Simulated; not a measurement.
# Ru3W: one candidate of a structure search, part 2 of 2

Where does this trial cell of Ru3W go when cell and atoms are let free?

DFT PBE, scalar-relativistic, plane waves, PAW. The steps go on from the part before.

### Step 5. Relaxation on the finer mesh

The end of the coarse run is made exact in the group found at a tolerance of 0.06 Å and reduced to its primitive cell.

Input file input.yaml:

```yaml
crystal:
  lattice:
    - [-2.538943757, 2.538943757, 2.538943757]
    - [2.538943757, -2.538943757, 2.538943757]
    - [2.538943757, 2.538943757, -2.538943757]
  atoms:
    - { symbol: Ru, position: [0.0, 0.5, 0.5] }
    - { symbol: Ru, position: [0.5, 0.0, 0.5] }
    - { symbol: Ru, position: [0.5, 0.5, 0.0] }
    - { symbol: W, position: [0.0, 0.0, 0.0] }
basis:
  ecutwfc: 420
kpoints:
  mp_grid: { grid: [14, 14, 14] }
hamiltonian:
  xc: pbe
scf:
  occupations: { method: gaussian, width: 0.1 }
output:
  forces: true
  stress: true
  eigenvalues: true
  write_density: true
  write_potential: true
  elf: true
  volumetric_format: npy
relax:
  adjacent_minimum: "off"
  f_tol: 0.01
  max_steps: 80
  cell: { stress_tol: 0.05 }
```

Launch:

```
dft run input.yaml --threads 1 --pin off --max-ram 2560MiB --backend cpu --events-out ev --progress --plain --runs-dir out
```

Log:

```text
Warning: RAYON_NUM_THREADS=1 ignored (pool sized by the plan → 1); use --threads N
Engine: dft, x86_64-unknown-linux-gnu
Pseudopotentials: kind: paw
Pseudopotential: Ru, paw, valence charge 16, recommended cutoff 420 eV (normal), Ru.paw
Pseudopotential: W, paw, valence charge 14, recommended cutoff 420 eV (normal), W.paw
Functional definition: PBE
  parameter kappa = 0.804
  parameter beta = 0.06672455060314922
  exchange = pbe_x(kappa = kappa, mu = beta*pi^2/3)
  correlation = pbe_c(beta = beta)
Crystal: 4 atoms, lattice volume = 65.467 Å³
Basis set: ecut = 420 eV, 1289 PW (Γ), exchange–correlation on 60×60×60 points (8 copies of the dense FFT grid, shifted against one another)
Bands: 38, of which v1, the nominal top of the filled ones, is band 31 counted from 1 (30 counted from 0)
Symmetry: 48 space group operations
Space group: Im-3m (ITA 229), of the structure as read, at distance tolerance 4.0e-5 Å
k-points: 104 of 2744
Non-local potential: Ru, projectors of the file, l = 0: 3, l = 1: 2, l = 2: 2, l = 3: 1
Non-local potential: W, projectors of the file, l = 0: 3, l = 1: 2, l = 2: 2, l = 3: 1
PAW form: soft (Blöchl's): semilocal exchange-correlation on the pseudo side does not see the compensation charge
PAW one-centre angular grid: Ru, 590 points (default); XC on 64 Gauss nodes
PAW one-centre angular grid: W, 590 points (default); XC on 64 Gauss nodes
Initial density: superposition of atomic densities (neutral atoms: chi_scale 0, normalization atom), corrected by the library's trained network
Initial wavefunctions: pseudopotential atomic-orbital guess
Functional: x = pbe(κ = 0.804, μ = 0.2195149727645171), c = pbe(β = 0.06672455060314922)
SCF iter   1: F=—  HF=-28016.402912 eV  |F-HF|=—  |Δ(HF+E_count)|=         —  Δρ=5.15e-3  dr2=1.82e-2  ethr=1.77e-3  ⟨swp⟩=5.0  Hψ=14892  notcnv=0
preconditioner: auto → Kerker (q_TF=auto, 2.704 Å⁻¹)  [metal: Δε(μ)=0.014 eV  Ē_g=4.461 eV  σ=0.100 eV  W_gap=0.08  n_scr=18 (ndim 8)  ℏωp=25.1 eV  f_vac=0.000  D(μ)=6.10/eV (n_scr^D=78)]
SCF iter   2: F=—  HF=-28016.402239 eV  |F-HF|=—  |Δ(HF+E_count)|=   6.74e-4  Δρ=2.74e-3  dr2=5.87e-3  ethr=2.93e-5  ⟨swp⟩=1.3  Hψ=4930  notcnv=0
SCF iter   3: F=—  HF=-28016.401982 eV  |F-HF|=—  |Δ(HF+E_count)|=   2.56e-4  Δρ=3.63e-4  dr2=6.02e-5  ethr=9.47e-6  ⟨swp⟩=1.6  Hψ=4482  notcnv=0
SCF iter   4: F=—  HF=-28016.401971 eV  |F-HF|=—  |Δ(HF+E_count)|=   1.10e-5  Δρ=6.70e-5  dr2=3.38e-6  ethr=9.71e-8  ⟨swp⟩=2.0  Hψ=7023  notcnv=0
iter 5 did not close the SCF: its close was put off for the readings that it lacked (scf_convergence_deferred on its scf_iter line)
SCF iter   5: F=-28016.401971 eV  HF=-28016.401971 eV  |F-HF|=2.85e-8  |Δ(HF+E_count)|=   4.52e-9  Δρ=1.41e-5  dr2=6.37e-8  ethr=5.45e-9  ⟨swp⟩=1.5  Hψ=4041  notcnv=0
SCF iter   6: F=-28016.401971 eV  HF=-28016.401971 eV  |F-HF|=1.18e-9  |Δ(HF+E_count)|=   4.49e-8  Δρ=2.76e-6  dr2=3.33e-9  ethr=1.03e-10  ⟨swp⟩=8.4  Hψ=25943  notcnv=0
SCF 1 converged in 6 iterations: F = -28016.401971 eV  dr2 = 3.33e-9
relax step   1: F+E_penalty+E_count = -28016.40197149 eV  Δ(F+E_penalty+E_count) = +0.000e0 eV  max|allowed force component| = 2.462e-29 eV/Å  Δτ_max = 0.0000 Å  P = -0.188 GPa  Ω = 65.467 Å³  (6 SCF iters, dr2 threshold 1.00e-7 eV, accepted)
Crystal: 4 atoms, lattice volume = 65.361 Å³
Basis set: ecut = 420 eV, 1253 PW (Γ), exchange–correlation on 60×60×60 points (8 copies of the dense FFT grid, shifted against one another)
Initial density: handed on by an earlier stage of this run
Initial wavefunctions: those handed on with the density
iter 1 solved again at ethr=1.10e-7 eV; its pass at ethr=3.10e-3 eV (dr2=6.85e-5 eV) is discarded
SCF iter   1: F=—  HF=-28016.402033 eV  |F-HF|=—  |Δ(HF+E_count)|=         —  Δρ=2.14e-4  dr2=6.62e-5  ethr=1.10e-7  ⟨swp⟩=2.1  Hψ=15906  notcnv=0
preconditioner: auto → Kerker (q_TF=auto, 2.704 Å⁻¹)  [metal: Δε(μ)=0.006 eV  Ē_g=4.476 eV  σ=0.100 eV  W_gap=0.03  n_scr=18 (ndim 8)  ℏωp=25.2 eV  f_vac=0.000  D(μ)=6.18/eV (n_scr^D=78)]
SCF iter   2: F=—  HF=-28016.402023 eV  |F-HF|=—  |Δ(HF+E_count)|=   9.22e-6  Δρ=1.04e-4  dr2=1.65e-5  ethr=1.07e-7  ⟨swp⟩=1.0  Hψ=3952  notcnv=0
SCF iter   3: F=—  HF=-28016.402022 eV  |F-HF|=—  |Δ(HF+E_count)|=   1.35e-6  Δρ=1.17e-5  dr2=1.58e-7  ethr=2.66e-8  ⟨swp⟩=1.1  Hψ=3964  notcnv=0
iter 4 did not close the SCF: its close was put off for the readings that it lacked (scf_convergence_deferred on its scf_iter line)
SCF iter   4: F=-28016.402022 eV  HF=-28016.402022 eV  |F-HF|=2.14e-9  |Δ(HF+E_count)|=   2.02e-8  Δρ=2.31e-6  dr2=4.06e-9  ethr=2.55e-10  ⟨swp⟩=2.0  Hψ=5807  notcnv=0
iter 5 did not close the SCF: its close was put off for the readings that it lacked (scf_convergence_deferred on its scf_iter line)
SCF iter   5: F=-28016.402022 eV  HF=-28016.402022 eV  |F-HF|=2.18e-11  |Δ(HF+E_count)|=  3.71e-10  Δρ=3.78e-7  dr2=5.88e-11  ethr=6.55e-12  ⟨swp⟩=2.0  Hψ=5001  notcnv=0
SCF iter   6: F=-28016.402022 eV  HF=-28016.402022 eV  |F-HF|=7.28e-12  |Δ(HF+E_count)|=  7.28e-12  Δρ=7.60e-8  dr2=2.85e-12  ethr=1.00e-12  ⟨swp⟩=4.9  Hψ=18949  notcnv=0
SCF 2 converged in 6 iterations: F = -28016.402022 eV  dr2 = 2.85e-12
relax step   2: F+E_penalty+E_count = -28016.40202203 eV  Δ(F+E_penalty+E_count) = -5.054e-5 eV  max|allowed force component| = 1.909e-29 eV/Å  Δτ_max = 0.0000 Å  P = +0.171 GPa  Ω = 65.361 Å³  energy of the carried Pulay correction = +4.450e-5 eV  (6 SCF iters, accepted)
Crystal: 4 atoms, lattice volume = 65.411 Å³
iter 1 solved again at ethr=2.49e-8 eV; its pass at ethr=3.10e-3 eV (dr2=1.54e-5 eV) is discarded
SCF iter   1: F=—  HF=-28016.402034 eV  |F-HF|=—  |Δ(HF+E_count)|=         —  Δρ=1.02e-4  dr2=1.51e-5  ethr=2.49e-8  ⟨swp⟩=2.1  Hψ=15897  notcnv=0
preconditioner: auto → Kerker (q_TF=auto, 2.704 Å⁻¹)  [metal: Δε(μ)=0.007 eV  Ē_g=4.472 eV  σ=0.100 eV  W_gap=0.04  n_scr=18 (ndim 8)  ℏωp=25.1 eV  f_vac=0.000  D(μ)=6.20/eV (n_scr^D=78)]
SCF iter   2: F=—  HF=-28016.402028 eV  |F-HF|=—  |Δ(HF+E_count)|=   6.02e-6  Δρ=4.97e-5  dr2=3.74e-6  ethr=2.43e-8  ⟨swp⟩=1.0  Hψ=3952  notcnv=0
iter 3 did not close the SCF: its close was put off for the readings that it lacked (scf_convergence_deferred on its scf_iter line)
SCF iter   3: F=-28016.402027 eV  HF=-28016.402028 eV  |F-HF|=2.90e-8  |Δ(HF+E_count)|=   3.07e-7  Δρ=5.62e-6  dr2=3.68e-8  ethr=6.03e-9  ⟨swp⟩=1.1  Hψ=3961  notcnv=0
iter 4 did not close the SCF: its close was put off for the readings that it lacked (scf_convergence_deferred on its scf_iter line)
SCF iter   4: F=-28016.402028 eV  HF=-28016.402028 eV  |F-HF|=4.80e-10  |Δ(HF+E_count)|=   4.90e-9  Δρ=1.12e-6  dr2=9.30e-10  ethr=5.94e-11  ⟨swp⟩=2.0  Hψ=5783  notcnv=0
iter 5 did not close the SCF: its close was put off for the readings that it lacked (scf_convergence_deferred on its scf_iter line)
SCF iter   5: F=-28016.402028 eV  HF=-28016.402028 eV  |F-HF|=1.46e-11  |Δ(HF+E_count)|=  1.02e-10  Δρ=1.95e-7  dr2=1.73e-11  ethr=1.50e-12  ⟨swp⟩=2.0  Hψ=5040  notcnv=0
SCF iter   6: F=-28016.402028 eV  HF=-28016.402028 eV  |F-HF|=1.09e-11  |Δ(HF+E_count)|=  1.46e-11  Δρ=4.18e-8  dr2=9.18e-13  ethr=1.00e-12  ⟨swp⟩=4.2  Hψ=16458  notcnv=0
SCF 3 converged in 6 iterations: F = -28016.402028 eV  dr2 = 9.18e-13
relax step   3: F+E_penalty+E_count = -28016.40202750 eV  Δ(F+E_penalty+E_count) = -5.473e-6 eV  max|allowed force component| = 2.001e-29 eV/Å  Δτ_max = 0.0000 Å  P = -0.000 GPa  Ω = 65.411 Å³  energy of the carried Pulay correction = +2.336e-5 eV  (6 SCF iters, accepted)
Initial wavefunctions: pseudopotential atomic-orbital guess (no wavefunctions were taken with the density)
iter 1 solved again at ethr=6.40e-8 eV; its pass at ethr=3.10e-3 eV (dr2=3.97e-5 eV) is discarded
SCF iter   1: F=—  HF=-28016.402015 eV  |F-HF|=—  |Δ(HF+E_count)|=         —  Δρ=2.12e-6  dr2=7.05e-10  ethr=6.40e-8  ⟨swp⟩=3.1  Hψ=24391  notcnv=0
eigensolver tolerance schedule: the retry pair's looser diagonalisation over-reported the residual by 56282.74 of it (diagonalisation noise at an unbounded share of the residual, at the tolerance the schedule requests for it); recorded, not acted on — ethr = c·dr2/N_el stays at c = 1.0e-1
SCF iter   2: F=—  HF=-28016.402009 eV  |F-HF|=—  |Δ(HF+E_count)|=   5.15e-6  Δρ=9.53e-7  dr2=1.40e-10  ethr=1.14e-12  ⟨swp⟩=3.8  Hψ=10497  notcnv=0
iter 3 did not close the SCF: its close was put off for the readings that it lacked (scf_convergence_deferred on its scf_iter line)
SCF iter   3: F=-28016.402009 eV  HF=-28016.402009 eV  |F-HF|=3.64e-12  |Δ(HF+E_count)|=  3.64e-11  Δρ=4.18e-7  dr2=3.23e-11  ethr=1.00e-12  ⟨swp⟩=1.0  Hψ=3952  notcnv=0
iter 4 did not close the SCF: its close was put off for the readings that it lacked (scf_convergence_deferred on its scf_iter line)
SCF iter   4: F=-28016.402009 eV  HF=-28016.402009 eV  |F-HF|=0.00e0  |Δ(HF+E_count)|=    0.00e0  Δρ=4.22e-8  dr2=1.56e-12  ethr=1.00e-12  ⟨swp⟩=1.0  Hψ=3952  notcnv=0
iter 5 did not close the SCF: its close was put off for the readings that it lacked (scf_convergence_deferred on its scf_iter line)
SCF iter   5: F=-28016.402009 eV  HF=-28016.402009 eV  |F-HF|=3.64e-12  |Δ(HF+E_count)|=  3.64e-12  Δρ=2.34e-8  dr2=5.35e-13  ethr=1.00e-12  ⟨swp⟩=1.0  Hψ=3952  notcnv=0
iter 6 did not close the SCF: its close was put off for the readings that it lacked (scf_convergence_deferred on its scf_iter line)
SCF iter   6: F=-28016.402009 eV  HF=-28016.402009 eV  |F-HF|=7.28e-12  |Δ(HF+E_count)|=  3.64e-12  Δρ=6.25e-9  dr2=2.73e-14  ethr=1.00e-12  ⟨swp⟩=1.0  Hψ=3952  notcnv=0
SCF iter   7: F=-28016.402009 eV  HF=-28016.402009 eV  |F-HF|=7.28e-12  |Δ(HF+E_count)|=  7.28e-12  Δρ=6.56e-10  dr2=1.58e-16  ethr=1.00e-12  ⟨swp⟩=2.4  Hψ=11620  notcnv=0
SCF 4 converged in 7 iterations: F = -28016.402009 eV  dr2 = 1.58e-16
relax step   4: F+E_penalty+E_count = -28016.40200946 eV  Δ(F+E_penalty+E_count) = +1.805e-5 eV  max|allowed force component| = 2.248e-29 eV/Å  Δτ_max = 0.0000 Å  P = -0.000 GPa  Ω = 65.411 Å³  stress off target by 2.67e-5 GPa  SCF on the basis re-selected at this cell (its energy is not comparable with the rows above)  (7 SCF iters)
basis re-selected at this cell: Δ(F+E_penalty+E_count) = +1.805e-5 eV, ΔP = +0.000 GPa vs the last step (what re-selecting the basis moved, of the pressure what is left beyond the Pulay correction that the steps carried, after the strain that the cell walked since its last selection, with what the two solves' SCF thresholds leave and, on support functions, any second-order correction that the steps lacked; it is no measure of the basis error at this ecutwfc). This SCF's stress stands 2.67e-5 GPa from its target on what of the cell is left free (relax.cell.stress_tol is 5.00e-2 GPa) and its largest allowed force component is 2.25e-29 eV/Å (relax.f_tol is 1.00e-2 eV/Å): within both
SCF converged after 7 iterations
Free energy (F): -28016.402009 eV
Harris-Foulkes:  -28016.402009 eV  (|F-HF|=7.28e-12)
Internal energy: -28016.371026 eV  (E = F + TS)
E sigma→0 (E₀):  -28016.386518 eV
Entropy (-TS):   -0.030983 eV (-7.746 meV/atom)
Fermi energy:    19.633013 eV
--- Per-component energies (eV) ---
  E_band       = -454.908151
  E_kinetic    = 1994.764091
  E_local      = -5298.570641  (includes V_loc(G=0)·N_el)
  E_nonlocal   = 1038.986984
  E_hartree    = 1778.411869
  E_xc         = -834.849898
  E_vxc        = -951.465362  (∫ρ·V_xc dr)
  E_paw        = -18948.239925  (= ΣΔE_a)
  E_vpaw       = -795.446363  (= ΣTr[D̂ρ^β])
  E_aug_tail   = -0.000598  (compensation charges beyond the density's cutoff)
  E_ewald      = -7746.872908
  E_smearing   = -0.030983  (= −TS)
  E_closure    = 0.000000  (closes the sum)
  Σ components = -28016.402009   (vs F -28016.402009, Δ=0.00e0)
--- Forces (eV/Å), atoms counted from 1 ---
  atom   1  Ru     0.00000000    -0.00000000     0.00000000
  atom   2  Ru     0.00000000    -0.00000000     0.00000000
  atom   3  Ru     0.00000000     0.00000000    -0.00000000
  atom   4  W     -0.00000000     0.00000000    -0.00000000
  max |Σ_I F_I| component: 8.52e-29 eV/Å
--- Stress (GPa, compression-positive) ---
       -0.000027       0.000000       0.000000
       -0.000000      -0.000027      -0.000000
       -0.000000       0.000000      -0.000027
  P = ⅓ Tr σ = -0.0000 GPa (-0.000 kbar)
--- Band table (eV; the first three rows and the last of 104) ---
  k-point 0: bands = ["-54.6916", "-53.1078", "-52.9443", "-52.9443", "-23.4782", "-23.4782", "-23.4782", "-23.1632", "-23.1632", "-23.1632", "-22.5653", "-22.5653", "-22.5653", "-18.8436", "-18.8436", "-18.8436", "12.0497", "13.6871", "13.6871", "13.6871", "14.5210", "14.5210", "15.9515", "16.3600", "16.3600", "19.1265", "19.1265", "19.1265", "19.8699", "19.8699", "19.8699", "22.4104", "22.4104", "22.4104", "23.0336", "24.6472", "24.6472", "24.9153"]
  k-point 1: bands = ["-54.6914", "-53.1062", "-52.9462", "-52.9444", "-23.4784", "-23.4676", "-23.4671", "-23.1632", "-23.1603", "-23.1594", "-22.5775", "-22.5769", "-22.5654", "-18.8494", "-18.8491", "-18.8438", "12.1309", "13.7360", "13.7378", "13.7567", "14.5548", "14.5858", "15.9733", "16.3628", "16.4156", "19.0546", "19.0781", "19.0785", "19.7804", "19.8217", "19.8265", "22.2714", "22.3365", "22.3523", "22.6998", "23.9767", "24.0074", "24.8399"]
  k-point 2: bands = ["-54.6907", "-53.1014", "-52.9518", "-52.9446", "-23.4788", "-23.4362", "-23.4342", "-23.1629", "-23.1521", "-23.1487", "-22.6132", "-22.6109", "-22.5655", "-18.8655", "-18.8647", "-18.8444", "12.3685", "13.8810", "13.8878", "13.9603", "14.6570", "14.7790", "15.9909", "16.4182", "16.5786", "18.8639", "18.8815", "18.8997", "19.5370", "19.7482", "19.7525", "21.8814", "21.9730", "22.1592", "22.1926", "23.1630", "23.3169", "24.0537"]
  k-point 103: bands = ["-54.6902", "-53.0571", "-53.0571", "-52.8834", "-23.5141", "-23.5141", "-23.5141", "-23.1334", "-23.1334", "-23.1334", "-22.5650", "-22.5650", "-22.5650", "-18.8453", "-18.8453", "-18.8453", "14.5434", "15.1071", "15.1071", "15.1071", "15.2902", "15.2902", "15.3036", "15.3561", "15.3561", "18.6315", "18.6315", "18.6315", "19.2655", "19.2655", "19.2655", "19.3765", "19.3765", "19.3765", "22.6055", "22.6055", "22.6055", "23.9853"]
--- Relaxed structure (3 steps of the walk, 3 accepted, 1 SCFs on fresh bases) ---
  F+E_penalty+E_count = -28016.40200946 eV   max|allowed force component| = 2.248e-29 eV/Å   (the final SCF, on the basis selected at the relaxed cell)
  cell:  # Å, volume = 65.4111 Å³
    - [-2.538226876664452, 2.538226876664452, 2.538226876664452]
    - [2.538226876664452, -2.538226876664452, 2.538226876664452]
    - [2.538226876664452, 2.538226876664452, -2.538226876664452]
  atoms:
    - { symbol: Ru, position: [-6.007346197116863e-36, 0.5, 0.5] }
    - { symbol: Ru, position: [0.5, 7.174015195682045e-35, 0.5] }
    - { symbol: Ru, position: [0.5, 0.5, 8.168603622313999e-35] }
    - { symbol: W, position: [2.0062708520972769e-38, -8.565233265294614e-38, -8.87389031846872e-38] }
```

Run time: 32 s. Hardware: 1 thread of Intel Xeon Platinum 8488C (Sapphire Rapids), shared host; peak memory 0.56 GiB.

Step by step:

| step | E - E(step 1) (eV/cell) | largest force component (eV/Å) | pressure (GPa) | volume (Å³) |
| --- | --- | --- | --- | --- |
| 1 | 0.0000 | 0.0000 | -0.19 | 65.47 |
| 2 | -0.0001 | 0.0000 | 0.17 | 65.36 |
| 3 | -0.0001 | 0.0000 | 0.00 | 65.41 |
| 4 | 0.0000 | 0.0000 | 0.00 | 65.41 |

Step 1 is the start. Step 4 repeats the geometry before it on a plane-wave basis chosen anew for that cell, so its energy need not be comparable with the rows above.

Lengths and angles in the start's conventional setting:

|  | before | after | change |
| --- | --- | --- | --- |
| a (Å) | 5.078 | 5.076 | 0.0 % |
| b (Å) | 5.078 | 5.076 | 0.0 % |
| c (Å) | 5.078 | 5.076 | 0.0 % |
| volume (Å³/atom) | 16.37 | 16.35 | -0.1 % |
| shortest distance (Å) | 2.539 | 2.538 | 0.0 % |
| space group (0.01 Å) | Im-3m | Im-3m | same |

Forces and stress were held to the start's 48 operations: a distortion of lower symmetry was not tested.

Axes a, b and c in the maps are those of this run's conventional cell (a, b, c = 5.076, 5.076, 5.076 Å).

Density in a lattice plane of the grid's cell (edges 5.08 and 5.08 Å, at 0.000 of the third edge), which holds Ru and W.

Values in e/Å³, 12 rows by 12 columns:
```
 5.15  3.72  0.97  0.43  1.02  4.75  7.67  4.74  1.03  0.43  0.96  3.73
 1.66  0.97  0.36  0.26  0.38  0.99  1.71  0.99  0.38  0.26  0.36  0.96
 0.56  0.43  0.26  0.20  0.25  0.40  0.52  0.40  0.25  0.20  0.26  0.43
 1.76  1.02  0.38  0.25  0.36  0.98  1.71  0.98  0.36  0.25  0.38  1.03
 7.66  4.75  0.99  0.40  0.98  4.73  7.67  4.74  0.98  0.40  0.99  4.74
10.14  7.67  1.71  0.52  1.71  7.67 10.14  7.67  1.71  0.52  1.71  7.67
 7.66  4.74  0.99  0.40  0.98  4.74  7.67  4.73  0.98  0.40  0.99  4.75
 1.76  1.03  0.38  0.25  0.36  0.98  1.71  0.98  0.36  0.25  0.38  1.02
 0.56  0.43  0.26  0.20  0.25  0.40  0.52  0.40  0.25  0.20  0.26  0.43
 1.66  0.96  0.36  0.26  0.38  0.99  1.71  0.99  0.38  0.26  0.36  0.97
 5.15  3.73  0.96  0.43  1.03  4.74  7.67  4.75  1.02  0.43  0.97  3.72
 3.58  5.15  1.66  0.56  1.76  7.66 10.14  7.66  1.76  0.56  1.66  5.15
```
Columns run along the first of these edges and rows up along the second, over one cell in 12 and 12 even steps from the bottom left corner. Atoms in the plane (fractional): Ru at (0.50, 0.00), Ru at (0.50, 0.50), Ru at (0.00, 0.50), W at (0.00, 0.00).

ELF in the same plane.

Ten even steps from '0' (0.00) to '9' (0.70):
```
369964446897679864446995
999643444689998644434799
886333443457775434433368
543334443334443334443334
444444444333333344444444
444444433334443333444444
775433333357775333333457
998643334689998643334689
679853335897679853335897
258964346985258964346985
679853335897679853335897
998643334689998643334689
775433333357775333333457
444444433334443333444444
444444444333333344444444
543334443334443334443334
886333443457775434433368
999743444689998644434699
359964446897679864446996
028974446885258864447982
```
Columns run along the first of these edges and rows up along the second, over one cell in 24 and 20 even steps from the bottom left corner. Atoms in the plane (fractional): Ru at (0.50, 0.00), Ru at (0.50, 0.50), Ru at (0.00, 0.50), W at (0.00, 0.00).

Both are smooth fields of the valence electrons: close to the nuclei they are not physical.

### Step 6. Variant: preconditioner ldos, ecutwfc left out

Input file input.yaml:

```yaml
crystal:
  lattice:
    - [-2.5382268767, 2.5382268767, 2.5382268767]
    - [2.5382268767, -2.5382268767, 2.5382268767]
    - [2.5382268767, 2.5382268767, -2.5382268767]
  atoms:
    - { symbol: Ru, position: [0.0, 0.5, 0.5] }
    - { symbol: Ru, position: [0.5, 0.0, 0.5] }
    - { symbol: Ru, position: [0.5, 0.5, 0.0] }
    - { symbol: W, position: [0.0, 0.0, 0.0] }
kpoints:
  mp_grid: { grid: [14, 14, 14] }
hamiltonian:
  xc: pbe
scf:
  occupations: { method: gaussian, width: 0.1 }
  mixing: { preconditioner: ldos }
output:
  forces: true
  eigenvalues: true
  stress: true
```

Launch:

```
dft run input.yaml --threads 1 --pin off --max-ram 2560MiB --backend cpu --events-out ev --progress --plain --runs-dir out
```

Log (excerpt; [...] marks lines left out):

```text
Warning: RAYON_NUM_THREADS=1 ignored (pool sized by the plan → 1); use --threads N
[...]
[... 4 set-up lines as earlier in the session ...]
[...]
Crystal: 4 atoms, lattice volume = 65.411 Å³
Basis set: ecut = 420 eV, 1253 PW (Γ), exchange–correlation on 60×60×60 points (8 copies of the dense FFT grid, shifted against one another)
Bands: 38, of which v1, the nominal top of the filled ones, is band 31 counted from 1 (30 counted from 0)
[... 2 set-up lines as earlier in the session ...]
k-points: 104 of 2744
[...]
SCF iter   1: F=—  HF=-28016.402989 eV  |F-HF|=—  |Δ(HF+E_count)|=         —  Δρ=5.16e-3  dr2=1.82e-2  ethr=1.77e-3  ⟨swp⟩=5.0  Hψ=14915  notcnv=0
[...]
SCF iter   6: F=-28016.402009 eV  HF=-28016.402009 eV  |F-HF|=1.71e-9  |Δ(HF+E_count)|=   1.82e-8  Δρ=3.15e-6  dr2=2.82e-9  ethr=1.61e-10  ⟨swp⟩=6.6  Hψ=13638  notcnv=0
[...]
SCF converged after 6 iterations
Free energy (F): -28016.402009 eV
[...]
E sigma→0 (E₀):  -28016.386518 eV
Entropy (-TS):   -0.030984 eV (-7.746 meV/atom)
Fermi energy:    19.633002 eV
[...]
--- Forces (eV/Å), atoms counted from 1 ---
  atom   1  Ru     0.00000000    -0.00000000    -0.00000000
  atom   2  Ru     0.00000000    -0.00000000    -0.00000000
  atom   3  Ru     0.00000000    -0.00000000     0.00000000
  atom   4  W      0.00000000    -0.00000000    -0.00000000
[...]
--- Stress (GPa, compression-positive) ---
       -0.000030       0.000000      -0.000000
       -0.000000      -0.000030      -0.000000
       -0.000000      -0.000000      -0.000030
  P = ⅓ Tr σ = -0.0000 GPa (-0.000 kbar)
--- Band table (eV; the first three rows and the last of 104) ---
[...]
```

Wall time 6.2 s (1 thread of Intel Xeon Platinum 8488C (Sapphire Rapids), shared host); peak memory 0.53 GiB.

```
    run     ending  energy change  pressure (GPa)  gap (eV)  force (eV/Å)  cycles   time
 step 5  converged              0             0.0      0.00          0.00       -   32 s
variant  converged   0.0 meV/atom             0.0      0.00          0.00       6  6.2 s
```

Same state: the changed mixing leaves the energy within 0.5 meV/atom.

### Step 7. Results

The summary covers parts 1 to 2. Changes of volume or cell count from the first structure of part 1.

| quantity | value |
| --- | --- |
| symmetry at the end (tolerance 0.05 Å) | space group Im-3m (No. 229) |
| conventional cell | a = 5.076 Å, b = 5.076 Å, c = 5.076 Å, α = 90.00°, β = 90.00°, γ = 90.00° |
| volume | 16.35 Å³/atom |
| energy over the elements | +1.13 eV/atom |
| gap on the mesh | none (metal) |

In words: The space group Im-3m (No. 229) is kept, and the volume per atom grows by 1.8 % from the first guess. With a positive formation energy it can't be a ground state. No finished test with a distortion of lower symmetry is shown, so the end may be a saddle point. The runs treat W without spin-orbit coupling. Other magnetic orders were not searched.
